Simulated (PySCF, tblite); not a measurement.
**C₅H₁₁GeN: geometry, infrared bands and NMR shifts**

Aim: predict the infrared bands and NMR shifts of C₅H₁₁GeN (`CC1=[CH][Ge@H]([CH3])[NH]C1`).

The runs use tblite 0.8.0 and PySCF 2.14.0, with density-fitted response routines of our own; the level of theory stands in each step. All values are computed, except where a source is named. Atoms are numbered from 0 throughout.

### Step 1. Starting geometry

18 atoms, charge 0, multiplicity 1; geometry from: force field or distance geometry start.

Bonds of the start (Å): C0–C1 1.53, C1–C2 1.33, C2–Ge3 1.97, Ge3–C4 1.89, Ge3–N5 1.89, N5–C6 1.45, C6–C1 1.44, C0–H7 1.11, C0–H8 1.12, C0–H9 1.10, C2–H10 1.08, Ge3–H11 1.53, C4–H12 1.13, C4–H13 1.10, C4–H14 1.09, N5–H15 1.03, C6–H16 1.11, C6–H17 1.14.

### Step 2. Relaxing the molecule with GFN2-xTB

Job settings and geometry (Å):

```
{"job": {"kind": "relax", "xc": "GFN2-xTB", "basis": "xTB"}, "charge": 0, "multiplicity": 1}
C      2.703700    -0.527200    -0.208700
C      1.235800    -0.106500    -0.173000
C      0.302800    -0.995400     0.136300
Ge    -1.337600     0.095600     0.027000
C     -2.827000    -0.804200    -0.700100
N     -0.465100     1.284500    -1.158800
C      0.782900     1.243500    -0.412700
H      3.015800    -0.900200     0.791200
H      3.299400     0.387700    -0.466900
H      2.835200    -1.251200    -1.022600
H      0.355300    -2.046000     0.371300
H     -1.530800     0.798100     1.371300
H     -3.755600    -0.411100    -0.179700
H     -2.995100    -0.690900    -1.782200
H     -2.767800    -1.870700    -0.480400
H     -0.922800     2.207000    -1.121300
H      1.558800     1.900300    -0.858700
H      0.503100     1.693000     0.591600
```

The run is started by

```
$ OMP_NUM_THREADS=1 python probes_run.py task.json out
```

One launch serves the whole session: the jobs run in the order shown.

Output:

```text
step      E/eV     max force
  0    -573.79756    3.116
  1    -574.12691    0.897
  2    -574.19233    0.846
  3    -574.28082    0.802
  4    -574.35002    0.663
  5    -574.40639    0.562
  6    -574.44440    0.487
  7    -574.48171    0.469
  8    -574.51348    0.470
  9    -574.53588    0.402
 10    -574.54827    0.289
 11    -574.55669    0.240
 12    -574.56636    0.261
 13    -574.57741    0.325
 14    -574.58990    0.322
 15    -574.60330    0.274
 16    -574.61696    0.281
 17    -574.63072    0.354
 18    -574.64590    0.467
 19    -574.66115    0.382
 20    -574.67337    0.240
 21    -574.68331    0.217
 22    -574.69226    0.272
 23    -574.70131    0.316
 24    -574.71134    0.287
 25    -574.72092    0.318
 26    -574.72920    0.363
 27    -574.73763    0.381
 28    -574.74838    0.332
 29    -574.76073    0.240
 30    -574.76758    0.226
 31    -574.77704    0.320
 32    -574.78360    0.295
 33    -574.78854    0.168
 34    -574.79148    0.157
 35    -574.79342    0.124
 36    -574.79542    0.123
 37    -574.79788    0.114
 38    -574.80035    0.122
 39    -574.80253    0.104
 40    -574.80440    0.087
 41    -574.80571    0.073
 42    -574.80670    0.075
 43    -574.80733    0.062
 44    -574.80781    0.051
 45    -574.80823    0.047
 46    -574.80866    0.048
 47    -574.80906    0.047
 48    -574.80941    0.037
 49    -574.80976    0.041
 50    -574.81016    0.044
 51    -574.81058    0.054
 52    -574.81096    0.044
 53    -574.81132    0.042
 54    -574.81172    0.042
 55    -574.81223    0.061
 56    -574.81285    0.070
 57    -574.81349    0.058
 58    -574.81409    0.064
 59    -574.81471    0.076
 60    -574.81546    0.079
 61    -574.81641    0.072
 62    -574.81742    0.074
 63    -574.81829    0.064
 64    -574.81900    0.059
 65    -574.81963    0.056
 66    -574.82026    0.058
 67    -574.82096    0.067
 68    -574.82171    0.081
 69    -574.82270    0.129
 70    -574.82408    0.128
 71    -574.82592    0.096
 72    -574.82713    0.081
 73    -574.82839    0.080
 74    -574.82943    0.107
 75    -574.82884    0.162
 76    -574.83114    0.068
 77    -574.83174    0.058
 78    -574.83276    0.052
 79    -574.83306    0.050
 80    -574.83404    0.053
 81    -574.83451    0.052
 82    -574.83526    0.069
 83    -574.83622    0.086
 84    -574.83747    0.078
 85    -574.83853    0.085
 86    -574.83938    0.078
 87    -574.84028    0.100
 88    -574.84105    0.153
 89    -574.84248    0.101
 90    -574.84396    0.064
 91    -574.84486    0.053
 92    -574.84528    0.061
 93    -574.84589    0.056
 94    -574.84642    0.052
 95    -574.84672    0.041
 96    -574.84695    0.038
 97    -574.84714    0.034
 98    -574.84746    0.048
 99    -574.84783    0.055
100    -574.84821    0.053
101    -574.84848    0.037
102    -574.84868    0.037
103    -574.84894    0.044
104    -574.84936    0.055
105    -574.84993    0.083
106    -574.85041    0.047
107    -574.85087    0.039
108    -574.85110    0.039
109    -574.85145    0.039
110    -574.85176    0.042
111    -574.85211    0.039
112    -574.85247    0.048
113    -574.85304    0.072
114    -574.85388    0.102
115    -574.85486    0.092
116    -574.85567    0.071
117    -574.85592    0.085
118    -574.85643    0.045
119    -574.85659    0.024
120    -574.85675    0.018
121    -574.85679    0.015
122    -574.85682    0.010
123    -574.85683    0.008
```

Along the way: (not every step is listed)

```
step  energy from step 0 (eV)  largest force (eV/Å)
   0                   0.0000                3.1164
   1                  -0.3293                0.8967
   2                  -0.3948                0.8461
   3                  -0.4833                0.8022
   4                  -0.5525                0.6632
   5                  -0.6088                0.5624
   6                  -0.6468                0.4873
   7                  -0.6842                0.4686
   8                  -0.7159                0.4698
  19                  -0.8636                0.3821
  30                  -0.9700                0.2259
  41                  -1.0082                0.0726
  52                  -1.0134                0.0435
  63                  -1.0207                0.0644
  74                  -1.0319                0.1074
  85                  -1.0410                0.0845
  96                  -1.0494                0.0377
 107                  -1.0533                0.0392
 118                  -1.0589                0.0447
 119                  -1.0590                0.0237
 120                  -1.0592                0.0176
 121                  -1.0592                0.0146
 122                  -1.0593                0.0100
 123                  -1.0593                0.0080
```

Close pairs (by a distance rule), those that changed most:

```
  bond  before (Å)  after (Å)  change (Å)
Ge3–C4       1.886      1.979      +0.093
Ge3–N5       1.892      1.822      -0.070
 C1–C6       1.444      1.504      +0.060
C4–H12       1.135      1.086      -0.049
C6–H17       1.135      1.101      -0.035
 C0–C1       1.527      1.494      -0.033
 C0–H8       1.122      1.090      -0.032
C2–Ge3       1.973      1.942      -0.031
```

The end geometry stands in the next job.

### Step 3. Infrared spectrum with GFN2-xTB

Job settings and geometry (Å):

```
{"job": {"kind": "ir", "xc": "GFN2-xTB", "basis": "xTB"}, "charge": 0, "multiplicity": 1}
C      2.705533    -0.435056    -0.233921
C      1.252268    -0.106836    -0.117824
C      0.314601    -0.911191     0.374344
Ge    -1.421377    -0.043121     0.305647
C     -2.879013    -0.813989    -0.788646
N     -0.625352     1.316218    -0.610858
C      0.822933     1.254546    -0.591336
H      2.922345    -1.399886     0.217441
H      3.306436     0.329730     0.257711
H      3.001276    -0.464828    -1.282422
H      0.548330    -1.897068     0.741209
H     -1.991463     0.348881     1.674905
H     -3.651127    -0.071218    -0.965985
H     -2.487175    -1.138502    -1.747803
H     -3.334404    -1.665062    -0.291856
H     -0.980270     2.254629    -0.690608
H      1.220971     1.437259    -1.599223
H      1.266731     2.011812     0.072810
```

Output:

```text
mode    cm-1     km/mol
  1      83.1      0.34
  2     106.9      0.10
  3     115.9      0.54
  4     126.5      1.10
  5     167.6      4.57
  6     224.3     23.78
  7     309.6      5.49
  8     324.7     41.47
  9     374.4     63.62
 10     428.1      1.86
 11     511.0     36.04
 12     556.3     61.14
 13     571.0     37.33
 14     629.3    138.28
 15     675.7     44.96
 16     719.0     13.44
 17     762.8    110.31
 18     776.4     27.26
 19     814.5    151.51
 20     875.7      8.67
 21     955.3      4.51
 22    1009.6     12.69
 23    1037.6      2.45
 24    1096.8     21.92
 25    1107.6     12.24
 26    1174.7      7.26
 27    1197.5     47.96
 28    1260.5     13.30
 29    1312.3      3.31
 30    1346.6      0.71
 31    1397.9      4.30
 32    1456.0      0.76
 33    1460.5      0.02
 34    1476.5      4.99
 35    1479.7      5.99
 36    1480.3      4.28
 37    1670.0     70.67
 38    1749.7    613.69
 39    2824.9     77.98
 40    2879.4     97.21
 41    2997.6     26.38
 42    3010.9     35.10
 43    3024.2     15.74
 44    3027.9     19.02
 45    3031.9     32.38
 46    3043.4     24.00
 47    3079.8     53.87
 48    3463.6      6.85
```

The strongest bands and the atoms that carry them (share of the mass-weighted mode):

```
cm⁻¹  km/mol                                  atoms
 374    63.6            H15 31 %, Ge3 21 %, C0 11 %
 629   138.3                     H11 71 %, H13 14 %
 763   110.3            H12 32 %, H14 27 %, C4 14 %
 814   151.5  H13 35 %, H11 23 %, C4 16 %, H14 14 %
1670    70.7                       C1 59 %, C2 35 %
1750   613.7                               H11 98 %
2825    78.0                     H17 73 %, H16 19 %
2879    97.2                     H16 75 %, H17 21 %
```

### Step 4. NMR shieldings: PBE0/pcSseg-1

Same as in step 3 but for these lines:

```diff
@@ -1,2 +1,2 @@
-{"job": {"kind": "ir", "xc": "GFN2-xTB", "basis": "xTB"}, "charge": 0, "multiplicity": 1}
+{"job": {"kind": "nmr", "xc": "PBE0", "basis": "pcSseg-1"}, "charge": 0, "multiplicity": 1}
 C      2.705533    -0.435056    -0.233921
```

Level: GIAO PBE0/pcSseg-1 NMR shielding, non-relativistic, gas phase.

Output:

```text
coarse grid: 65632 points
cycle   1  E = -2327.9732978113  dE =  1.050e-01  |g| = 9.970e-01  |ddm| = 3.963e+00
cycle   2  E = -2327.9092341072  dE =  6.406e-02  |g| = 1.106e+00  |ddm| = 1.334e+00
cycle   3  E = -2328.0826537675  dE = -1.734e-01  |g| = 1.274e-01  |ddm| = 8.772e-01
cycle   4  E = -2328.0853580406  dE = -2.704e-03  |g| = 6.088e-02  |ddm| = 1.391e-01
cycle   5  E = -2328.0860870268  dE = -7.290e-04  |g| = 7.226e-03  |ddm| = 5.247e-02
cycle   6  E = -2328.0860994091  dE = -1.238e-05  |g| = 2.567e-03  |ddm| = 1.031e-02
cycle   7  E = -2328.0861007524  dE = -1.343e-06  |g| = 1.068e-03  |ddm| = 2.897e-03
final grid: 139168 points
cycle   8  E = -2328.0860669756  dE =  5.004e-07  |g| = 1.846e-03  |ddm| = 3.492e-03
cycle   9  E = -2328.0860650179  dE =  1.958e-06  |g| = 3.324e-03  |ddm| = 4.465e-03
cycle  10  E = -2328.0860678381  dE = -2.820e-06  |g| = 1.116e-04  |ddm| = 2.919e-03
cycle  11  E = -2328.0860678413  dE = -3.164e-09  |g| = 2.287e-05  |ddm| = 1.360e-04
cycle  12  E = -2328.0860678413  dE = -8.004e-11  |g| = 3.585e-06  |ddm| = 1.653e-05
converged SCF energy = -2328.0860678413

GIAO shielding tensors (ppm)
atom      isotropic    diamagn.    paramagn.     s11        s22        s33       span
  0 C      163.729     244.735     -81.006    150.034    152.083    189.070     39.036
  1 C       21.762     263.212    -241.451    -99.667     21.425    143.526    243.193
  2 C       61.320     257.925    -196.605    -34.702     69.483    149.179    183.881
  3 Ge    1302.355    2756.028   -1453.673   1157.689   1317.750   1431.626    273.937
  4 C      183.509     251.687     -68.178    172.585    182.814    195.127     22.542
  5 N      242.767     326.406     -83.640    191.363    243.358    293.579    102.216
  6 C      125.337     245.864    -120.527    105.378    115.955    154.678     49.300
  7 H       29.523      29.062       0.461     25.060     28.765     34.745      9.685
  8 H       29.874      27.937       1.937     25.695     28.243     35.684      9.988
  9 H       29.739      28.004       1.735     25.783     27.800     35.635      9.852
 10 H       25.773      34.264      -8.491     24.081     25.813     27.424      3.343
 11 H       25.731      29.379      -3.648     19.004     20.661     37.530     18.526
 12 H       31.166      28.993       2.173     26.396     28.623     38.480     12.084
 13 H       31.339      31.197       0.142     26.384     29.174     38.458     12.074
 14 H       31.443      29.254       2.189     26.512     28.109     39.707     13.195
 15 H       31.706      33.428      -1.723     21.282     29.749     44.086     22.804
 16 H       27.670      30.380      -2.710     21.933     27.193     33.883     11.950
 17 H       27.765      30.520      -2.755     22.406     26.975     33.913     11.507
```

It took 37 s on 1 thread of Arm Neoverse V2, shared host; peak memory 1 GiB.

Shifts follow as δ = σ(reference) − σ, with reference shieldings (ppm) from runs at the same level and on the same kind of geometry: ¹H TMS 31.72, ¹³C TMS 186.9, ¹⁵N NH3 267.7, ⁷³Ge GeMe4 1331. The references are single molecules in the gas phase, so shifts against H2O, NH3, PH3, H3PO4 or CFCl3 are not on the usual liquid scales and can be off by tens of ppm. Atoms listed in one row are averaged.

```
        atoms                                                     environment  σ (ppm)  δ (ppm)
           C1                                 fully substituted alkene carbon     21.8    165.2
           C2                                                       alkene CH     61.3    125.6
           C6                                     allylic sp3 CH2 bonded to N    125.3     61.6
           C0                                           allylic methyl carbon    163.7     23.2
           C4                                      methyl carbon bonded to Ge    183.5      3.4
          H11  hydrogen on a germanium bonded to 2 C, N, in a 5-membered ring    25.73     5.99
          H10                                        hydrogen on an alkene CH    25.77     5.94
          H16                      hydrogen on an allylic sp3 CH2 bonded to N    27.67     4.05
          H17                      hydrogen on an allylic sp3 CH2 bonded to N    27.76     3.95
   H7, H8, H9                            hydrogen on an allylic methyl carbon    29.71     2.00
H12, H13, H14                        hydrogen on a methyl carbon bonded to Ge    31.32     0.40
          H15    hydrogen on a nitrogen bonded to C, Ge, in a 5-membered ring    31.71     0.01
          Ge3             germanium bonded to 2 C, N, H, in a 5-membered ring     1302       29
           N5               nitrogen bonded to C, Ge, H, in a 5-membered ring    242.8     25.0
```

The run also stored atomic charges by several schemes (e):

```
atoms  Mulliken    IAO  Hirshfeld  ESP fit
   C0     -0.13  -0.43      -0.11    -0.59
   C1     -0.37   0.04       0.01     0.38
   C2     -0.36  -0.44      -0.16    -0.68
  Ge3      0.88   0.89       0.40     0.89
   C4     -0.56  -0.69      -0.21    -0.63
   N5     -0.76  -0.66      -0.26    -0.84
   C6      0.13  -0.15      -0.03     0.06
```

Mayer bond orders: C0–C1 1.07, C1–C2 1.82, C2–Ge3 0.89, Ge3–C4 0.98, Ge3–N5 0.86, N5–C6 0.98, C6–C1 1.03.

Ring of atoms C1, C2, Ge3, N5, C6: NICS(0) -4.4, NICS(1) -3.4, NICS(1)zz -3.8 ppm (means of both faces).

The fields below are evaluated on a grid from the run's orbitals.

Frontier orbitals at PBE0/pcSseg-1, with the share of their density that lies nearest to each atom:

```
orbital  energy (eV)                                         lies on
   HOMO        -6.14  N5 59 %; H11, H15, H17 about 7 % each; H16 6 %
   LUMO         0.32                 C1, C2 about 30 % each; H10 7 %
```

ELF in a plane through or near 8 of the atoms.

Ten even steps from ' ' (0.00) to '@' (1.00):
```
                                                        
                                                        
                                                        
                            ::****..                    
                            ##@@@@**                    
                  ..::--::..##@@@@++                    
                  ::++**==++**%%##--                    
                  ::++::==%%----##==    ::##@@**        
        ..==++--  ..++##**==**%%**--::--##@@@@@@++      
        --##%%##====**%%##....--::..++**%%@@@@@@++      
        ::**%%**..@@==..**++----..::##++..####==..      
          --++::%%%%##++@@####**--==##++--%%**::        
          ..**@@@@++..--******++::..--**@@@@@@%%..      
          ==@@@@@@**  ..**##==::      ++@@@@@@%%..      
          --@@@@@@==  ..##%%--        ..##@@%%--        
            ::++++    ..++**..                          
                          ..                            
                                                        
                                                        
                                                        
```
The map spans 12.5 Å across and 9.9 Å up, centred on the molecule. Atoms in the plane (x, y in Å): C0 (-2.7, -0.6), C1 (-1.2, -0.2), C4 (3.0, -0.5), N5 (0.5, 1.4), C6 (-0.9, 1.2), H7 (-2.8, -1.7), H12 (3.7, 0.4), H14 (3.5, -1.4).

On the surface of density 0.002 e/bohr³ the electrostatic potential runs from -1.33 V near N5 to 1.09 V near H15.

### Step 5. Outcome

```
                                                              quantity                                         value
                             strongest single infrared mode (GFN2-xTB)                         1750 cm⁻¹, 614 km/mol
                                          zero-point energy (GFN2-xTB)                                 90.4 kcal/mol
                                ¹³C shifts against TMS (PBE0/pcSseg-1)             165.2, 125.6, 61.6, 23.2, 3.4 ppm
¹H shifts against TMS (PBE0/pcSseg-1, means over atoms taken as alike)  5.99, 5.94, 4.05, 3.95, 2.00, 0.40, 0.01 ppm
                             ⁷³Ge shifts against GeMe4 (PBE0/pcSseg-1)                                        29 ppm
                                ¹⁵N shifts against NH3 (PBE0/pcSseg-1)                                      25.0 ppm
                                 surface potential, least and greatest                            -1.33 V and 1.09 V
```

Over 123 steps the energy fell by 1.059 eV; of the close pairs, Ge3–C4 changed most, 1.886 to 1.979 Å. All 48 modes are real, so the xTB geometry is a minimum. The strongest single mode, at 1750 cm⁻¹, moves mainly H11. Unscaled tight-binding wavenumbers are off by several per cent, some by more. Its intensities can rank the bands wrongly. At PBE0/pcSseg-1: The largest span, 274 ppm, is at Ge3, where the paramagnetic term is -1454 ppm. Spin-orbit coupling is left out, which matters for shieldings and couplings at and beside the heavy atoms.
